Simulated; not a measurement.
**RaB2 (AlB2 type): a single-point run**

Wanted: a converged single-point run for RaB2 (AlB2 type), and a check of what comes out. The structure is shown as the input types it.

Method: DFT PBE, scalar-relativistic, plane waves, PAW.

1 further run of the same task is left out (it didn't finish).

## Step 1: The starting structure

The structure is hexagonal, space group P6/mmm (No. 191). The conventional cell has a = 3.380 Å, b = 3.380 Å, c = 5.058 Å, α = 90.00°, β = 90.00°, γ = 120.00°. Ra (site symmetry 6/mmm) is surrounded by 12 B at 3.19 Å and 6 Ra at 3.38 Å. Around B (site symmetry -6m2) lie 3 B at 1.95 Å.

Structure file:

```xyz
3
Lattice="3.3795 0.0000 0.0000 -1.6898 2.9267 0.0000 0.0000 0.0000 5.0584" Properties=species:S:1:pos:R:3 pbc="T T T"
Ra    0.0000    0.0000    0.0000
B     0.0000    1.9512    2.5292
B     1.6898    0.9756    2.5292
```

## Step 2: Running it

The input, input.yaml:

```yaml
crystal:
  lattice:
    - [3.379504826357, 0.0, 0.0]
    - [-1.689752413178, 2.926737031837, 0.0]
    - [0.0, 0.0, 5.0584110516]
  atoms:
    - { symbol: Ra, position: [0.0, 0.0, 0.0] }
    - { symbol: B, position: [0.3333333333333, 0.6666666666667, 0.5] }
    - { symbol: B, position: [0.6666666666667, 0.3333333333333, 0.5] }
basis:
  ecutwfc: 600
  ecutrho_ratio: 5
kpoints:
  mp_grid: { grid: [12, 12, 8] }
hamiltonian:
  xc: pbe
scf:
  occupations: { method: gaussian, width: 0.05 }
  convergence: { dr2_threshold: 1.0e-20 }
  max_iter: 100
output:
  forces: true
  stress: true
```

Run with:

```console
> dft run input.yaml --threads 2 --pin off --max-ram 3072MiB --backend cpu --events-out ev --progress --plain --runs-dir out
```

Output:

```text
Warning: RAYON_NUM_THREADS=2 ignored (pool sized by the plan → 2); use --threads N
Engine: dft, x86_64-unknown-linux-gnu
Pseudopotentials: kind: paw
Pseudopotential: Ra, paw, valence charge 20, recommended cutoff 540 eV (normal), Ra.paw
Pseudopotential: B, paw, valence charge 3, recommended cutoff 420 eV (normal), B.paw
Functional definition: PBE
  parameter kappa = 0.804
  parameter beta = 0.06672455060314922
  exchange = pbe_x(kappa = kappa, mu = beta*pi^2/3)
  correlation = pbe_c(beta = beta)
Crystal: 3 atoms, lattice volume = 50.032 Å³
Basis set: ecut = 600 eV, 1689 PW (Γ), exchange–correlation on 64×64×96 points (8 copies of the dense FFT grid, shifted against one another)
Bands: 17, of which v1, the nominal top of the filled ones, is band 13 counted from 1 (12 counted from 0)
Symmetry: 24 space group operations
Space group: P6/mmm (ITA 191), of the structure as read, at distance tolerance 3.7e-5 Å
k-points: 95 of 1152
Non-local potential: Ra, projectors of the file, l = 0: 3, l = 1: 3, l = 2: 3, l = 3: 3
Non-local potential: B, projectors of the file, l = 0: 2, l = 1: 2, l = 2: 1
PAW form: soft (Blöchl's): semilocal exchange-correlation on the pseudo side does not see the compensation charge
PAW one-centre angular grid: Ra, 590 points (default); XC on 64 Gauss nodes
PAW one-centre angular grid: B, 110 points (default); XC on 64 Gauss nodes
Initial density: superposition of atomic densities (chi_scale 0.1, normalization cell, long waves kept (reshape's long-wave potential 0.01 eV rms))
Initial wavefunctions: pseudopotential atomic-orbital guess
Functional: x = pbe(κ = 0.804, μ = 0.2195149727645171), c = pbe(β = 0.06672455060314922)
SCF iter   1: F=—  HF=-15668.149673 eV  |F-HF|=—  |Δ(HF+E_count)|=         —  Δρ=3.19e-2  dr2=4.85e-1  ethr=3.10e-3  ⟨swp⟩=7.4  Hψ=9964  notcnv=0
preconditioner: auto → none  [metal: Δε(μ)=0.007 eV  Ē_g=10.474 eV  σ=0.050 eV  W_gap=0.08  n_scr=8 (ndim 8)  ℏωp=19.6 eV  f_vac=0.000  D(μ)=2.47/eV (n_scr^D=22)  sad-step TF]
SCF iter   2: F=—  HF=-15668.092774 eV  |F-HF|=—  |Δ(HF+E_count)|=   5.69e-2  Δρ=1.90e-2  dr2=1.97e-1  ethr=1.86e-3  ⟨swp⟩=2.0  Hψ=2600  notcnv=0  defer=15
SCF iter   3: F=—  HF=-15668.055794 eV  |F-HF|=—  |Δ(HF+E_count)|=   3.70e-2  Δρ=2.71e-3  dr2=1.13e-2  ethr=7.57e-4  ⟨swp⟩=2.6  Hψ=2457  notcnv=0  defer=18
SCF iter   4: F=—  HF=-15668.054799 eV  |F-HF|=—  |Δ(HF+E_count)|=   9.95e-4  Δρ=1.64e-3  dr2=4.13e-3  ethr=4.34e-5  ⟨swp⟩=2.1  Hψ=2582  notcnv=0  defer=18
SCF iter   5: F=—  HF=-15668.054262 eV  |F-HF|=—  |Δ(HF+E_count)|=   5.37e-4  Δρ=5.88e-4  dr2=3.93e-4  ethr=1.59e-5  ⟨swp⟩=1.0  Hψ=1638  notcnv=0  defer=18
SCF iter   6: F=—  HF=-15668.054205 eV  |F-HF|=—  |Δ(HF+E_count)|=   5.71e-5  Δρ=1.13e-4  dr2=1.56e-5  ethr=1.51e-6  ⟨swp⟩=2.0  Hψ=2031  notcnv=0  defer=18
SCF iter   7: F=—  HF=-15668.054206 eV  |F-HF|=—  |Δ(HF+E_count)|=   4.48e-7  Δρ=2.22e-5  dr2=3.28e-7  ethr=6.00e-8  ⟨swp⟩=2.1  Hψ=2268  notcnv=0  defer=18
SCF iter   8: F=—  HF=-15668.054205 eV  |F-HF|=—  |Δ(HF+E_count)|=   2.63e-7  Δρ=2.31e-6  dr2=3.21e-9  ethr=1.26e-9  ⟨swp⟩=2.7  Hψ=2874  notcnv=0  defer=18
SCF iter   9: F=—  HF=-15668.054205 eV  |F-HF|=—  |Δ(HF+E_count)|=  6.91e-10  Δρ=2.87e-7  dr2=3.24e-11  ethr=1.24e-11  ⟨swp⟩=2.0  Hψ=2182  notcnv=0  defer=18
SCF iter  10: F=—  HF=-15668.054205 eV  |F-HF|=—  |Δ(HF+E_count)|=  9.09e-12  Δρ=4.72e-8  dr2=7.57e-13  ethr=1.25e-13 (applied; sched 1.00e-12)  ⟨swp⟩=2.4  Hψ=2817  notcnv=0  defer=18
SCF iter  11: F=—  HF=-15668.054205 eV  |F-HF|=—  |Δ(HF+E_count)|=  3.64e-12  Δρ=5.16e-9  dr2=8.98e-15  ethr=2.91e-15 (applied; sched 1.00e-12)  ⟨swp⟩=2.5  Hψ=2824  notcnv=0  defer=18
SCF iter  12: F=—  HF=-15668.054205 eV  |F-HF|=—  |Δ(HF+E_count)|=  1.82e-12  Δρ=4.95e-10  dr2=5.31e-17  ethr=3.45e-17 (applied; sched 1.00e-12)  ⟨swp⟩=2.8  Hψ=2926  notcnv=0  defer=18
SCF iter  13: F=—  HF=-15668.054205 eV  |F-HF|=—  |Δ(HF+E_count)|=    0.00e0  Δρ=6.54e-11  dr2=1.43e-18  ethr=9.19e-19 (applied; sched 1.00e-12)  ⟨swp⟩=2.0  Hψ=2388  notcnv=0  defer=18
SCF iter  14: F=—  HF=-15668.054205 eV  |F-HF|=—  |Δ(HF+E_count)|=    0.00e0  Δρ=1.19e-11  dr2=5.47e-20  ethr=9.19e-19 (applied; sched 1.00e-12)  ⟨swp⟩=1.0  Hψ=1597  notcnv=0  defer=18
SCF iter  15: F=-15668.054205 eV  HF=-15668.054205 eV  |F-HF|=5.46e-12  |Δ(HF+E_count)|=  1.82e-12  Δρ=3.98e-12  dr2=6.36e-21  ethr=1.00e-12  ⟨swp⟩=1.0  Hψ=1995  notcnv=0
SCF 1 converged in 15 iterations: F = -15668.054205 eV  dr2 = 6.36e-21
SCF converged after 15 iterations
Free energy (F): -15668.054205 eV
Harris-Foulkes:  -15668.054205 eV  (|F-HF|=5.46e-12)
Internal energy: -15668.050707 eV  (E = F + TS)
E sigma→0 (E₀):  -15668.052456 eV
Entropy (-TS):   -0.003498 eV (-1.166 meV/atom)
Fermi energy:    13.206246 eV
--- Per-component energies (eV) ---
  E_band       = -448.936057
  E_kinetic    = 417.062622
  E_local      = -2805.330694  (includes V_loc(G=0)·N_el)
  E_nonlocal   = 509.832726
  E_hartree    = 1063.678234
  E_xc         = -661.906270
  E_vxc        = -270.431909  (∫ρ·V_xc dr)
  E_paw        = -11585.579999  (= ΣΔE_a)
  E_vpaw       = -427.425497  (= ΣTr[D̂ρ^β])
  E_aug_tail   = 0.000227  (compensation charges beyond the density's cutoff)
  E_ewald      = -2605.807553
  E_smearing   = -0.003498  (= −TS)
  E_closure    = 0.000000  (closes the sum)
  Σ components = -15668.054205   (vs F -15668.054205, Δ=0.00e0)
--- Forces (eV/Å), atoms counted from 1 ---
  atom   1  Ra    -0.00000000     0.00000000     0.00000000
  atom   2  B     -0.00000000    -0.00000000     0.00000000
  atom   3  B      0.00000000     0.00000000     0.00000000
  max |Σ_I F_I| component: 3.08e-32 eV/Å
--- Stress (GPa, compression-positive) ---
        0.005759       0.000000       0.000000
        0.000000       0.005759       0.000000
        0.000000       0.000000      -0.011490
  P = ⅓ Tr σ = 0.0000 GPa (0.000 kbar)
```

Wall time 7.2 s (2 threads of Intel Xeon Platinum 8259CL at 2.50GHz (Skylake/Cascade Lake), shared host); peak memory 0.55 GiB.

## Step 3: Checking the result

The program finished normally. Convergence says nothing about whether the input makes sense.

In the input, scf.convergence.dr2_threshold is 1.0e-20. The risk: threshold needlessly tight. Once met, so tight a threshold does no harm; it costs cycles.

The test: delete scf.convergence.dr2_threshold (the default then holds).

## Step 4: A check with that setting changed

Besides the cure, the input differs in scf.max_iter, kpoints.band_path, scf.n_extra_bands, output requests.

The input, input.yaml:

```yaml
crystal:
  lattice:
    - [3.3795048264, 0.0, 0.0]
    - [-1.6897524132, 2.9267370318, 0.0]
    - [0.0, 0.0, 5.0584110516]
  atoms:
    - { symbol: Ra, position: [0.0, 0.0, 0.0] }
    - { symbol: B, position: [0.3333333333, 0.6666666667, 0.5] }
    - { symbol: B, position: [0.6666666667, 0.3333333333, 0.5] }
basis:
  ecutwfc: 600
  ecutrho_ratio: 5
kpoints:
  mp_grid: { grid: [12, 12, 8] }
  band_path:
    path:
      - [[0.0, 0.0, 0.0], [0.5, 0.0, 0.0], [0.33333333, 0.33333333, 0.0], [0.0, 0.0, 0.0], [0.0, 0.0, 0.5], [0.5, 0.0, 0.5], [0.33333333, 0.33333333, 0.5], [0.0, 0.0, 0.5]]
      - [[0.5, 0.0, 0.5], [0.5, 0.0, 0.0]]
      - [[0.33333333, 0.33333333, 0.5], [0.33333333, 0.33333333, 0.0]]
    npoints: 14
hamiltonian:
  xc: pbe
scf:
  occupations: { method: gaussian, width: 0.05 }
  n_extra_bands: 12
output:
  forces: true
  stress: true
  eigenvalues: true
  populations: true
  dos: { projected: true, de: 0.02, nscf_kmesh: { grid: [18, 18, 12] } }
  bader: true
  write_density: true
  write_potential: true
  elf: true
  volumetric_format: npy
```

Run with:

```console
> dft run input.yaml --threads 2 --pin off --max-ram 3072MiB --backend cpu --events-out ev --progress --plain --runs-dir out
```

From the output:

```text
[...]
Basis set: ecut = 600 eV, 1689 PW (Γ), exchange–correlation on 64×64×96 points (8 copies of the dense FFT grid, shifted against one another)
[...]
k-points: 95 of 1152
[...]
SCF iter   1: F=—  HF=-15668.149415 eV  |F-HF|=—  |Δ(HF+E_count)|=         —  Δρ=3.19e-2  dr2=4.86e-1  ethr=3.10e-3  ⟨swp⟩=6.3  Hψ=13291  notcnv=0  defer=151
preconditioner: auto → none  [metal: Δε(μ)=0.007 eV  Ē_g=13.952 eV  σ=0.050 eV  W_gap=0.08  n_scr=8 (ndim 8)  ℏωp=19.6 eV  f_vac=0.000  D(μ)=2.47/eV (n_scr^D=22)  sad-step TF]
SCF iter   2: F=—  HF=-15668.095216 eV  |F-HF|=—  |Δ(HF+E_count)|=   5.42e-2  Δρ=1.92e-2  dr2=2.08e-1  ethr=1.87e-3  ⟨swp⟩=2.0  Hψ=3564  notcnv=0  defer=468
[...]
SCF iter   7: F=—  HF=-15668.054205 eV  |F-HF|=—  |Δ(HF+E_count)|=   9.83e-6  Δρ=2.85e-5  dr2=7.17e-7  ethr=1.39e-7  ⟨swp⟩=1.3  Hψ=2442  notcnv=0  defer=546
SCF iter   8: F=-15668.054205 eV  HF=-15668.054205 eV  |F-HF|=2.58e-9  |Δ(HF+E_count)|=   3.17e-8  Δρ=3.08e-6  dr2=5.07e-9  ethr=3.85e-10  ⟨swp⟩=16.1  Hψ=21622  notcnv=0
[...]
SCF converged after 8 iterations
Free energy (F): -15668.054205 eV
[...]
E sigma→0 (E₀):  -15668.052456 eV
[...]
Fermi energy:    13.206255 eV
[...]
  P = ⅓ Tr σ = 0.0002 GPa (0.002 kbar)
[...]
```

It took 38 s on 2 threads of Intel Xeon Platinum 8259CL at 2.50GHz (Skylake/Cascade Lake), shared host; peak memory 0.7 GiB.

Density in a lattice plane of the grid's cell (edges 3.38 and 3.38 Å, at 0.500 of the third edge), which holds B.

Values in e/Å³, 12 rows by 12 columns:
```
0.08 0.10 0.17 0.31 0.49 0.65 0.64 0.49 0.30 0.17 0.10 0.06
0.11 0.17 0.29 0.47 0.65 0.72 0.65 0.47 0.29 0.17 0.12 0.10
0.21 0.31 0.47 0.59 0.53 0.54 0.61 0.47 0.30 0.21 0.17 0.17
0.36 0.49 0.65 0.53 0.31 0.54 0.64 0.49 0.37 0.30 0.29 0.30
0.54 0.65 0.72 0.54 0.54 0.72 0.66 0.54 0.49 0.47 0.47 0.49
0.62 0.64 0.65 0.61 0.64 0.66 0.64 0.66 0.64 0.61 0.65 0.64
0.54 0.49 0.47 0.47 0.49 0.54 0.66 0.72 0.54 0.54 0.72 0.65
0.36 0.30 0.29 0.30 0.37 0.49 0.64 0.54 0.31 0.53 0.65 0.49
0.21 0.17 0.17 0.21 0.30 0.47 0.61 0.54 0.53 0.59 0.47 0.31
0.11 0.10 0.12 0.17 0.29 0.47 0.65 0.72 0.65 0.47 0.29 0.17
0.08 0.06 0.10 0.17 0.30 0.49 0.64 0.65 0.49 0.31 0.17 0.10
0.18 0.08 0.11 0.21 0.36 0.54 0.62 0.54 0.36 0.21 0.11 0.08
```
Columns run along the first of these edges and rows up along the second, over one cell in 12 and 12 even steps from the bottom left corner. Atoms in the plane (fractional): B at (0.33, 0.67), B at (0.67, 0.33).

ELF in the same plane.

Ten even steps from ' ' (0.00) to '@' (0.92):
```
    ....--==**##%%@@@@@@@@@@@@%%##++==::....    
  ..::--==++**##%%%%@@@@@@%%%%##**++--::....    
..::--==++****################****++--::::......
--==++++****++++==----==++********++==--::::::::
++****##**++--::..  ..::==++**##****++==----====
########**==::        ::==**########**++++++++**
%%%%%%%%**--..      ..==##%%%%%%%%##********####
@@@@@@%%**--      ::++##%%@@@@@@%%####****##%%%%
@@@@@@%%**--::..--++##@@@@@@@@@@%%********%%@@@@
@@@@@@%%**++====**%%@@@@@@@@@@%%**====++**%%@@@@
@@@@@@%%********%%@@@@@@@@@@##++--..::--**%%@@@@
@@%%%%##****####%%@@@@@@%%##++::      --**%%@@@@
%%####********##%%%%%%%%##==..      ..--**%%%%%%
##**++++++++**########**==::        ::==**######
++====----==++****##**++==::..  ..::--++**##****
--::::::::--==++********++==----==++++****++++==
........::::--++****################****++==--::
      ....::--++**##%%%%@@@@@@%%%%##**++==--::..
      ....::==++##%%@@@@@@@@@@@@%%##**==--....  
      ..::--++**%%@@@@@@@@@@@@@@%%**++--::..    
```
Columns run along the first of these edges and rows up along the second, over one cell in 24 and 20 even steps from the bottom left corner. Atoms in the plane (fractional): B at (0.33, 0.67), B at (0.67, 0.33).

Both are smooth fields of the valence electrons: close to the nuclei they are not physical.

Outside the cores ELF peaks at 0.92 on the B–B line, 1.0 Å from B.

```csv
run,ending,energy change,pressure (GPa),gap (eV),force (eV/Å),cycles,time
first try,converged,0.0 meV/atom,0.0,0.00,0.00,15,7.2 s
second try,converged,0,0.0,0.00,0.00,8,38 s
```

## Step 5: Results

```
                           quantity                      value
                          first try   converged, 15 SCF cycles
                 setting under test      dr2_threshold 1.0e-20
                         second try    converged, 8 SCF cycles
energy (zero set by the potentials)             -15668.0542 eV
                           pressure                   0.00 GPa
                    gap on the mesh  none (metal on this mesh)
                      largest force                 0.000 eV/Å
```

Both runs end at the same energy: the doubtful setting did not spoil the result here, but it cost 15 cycles against 8.
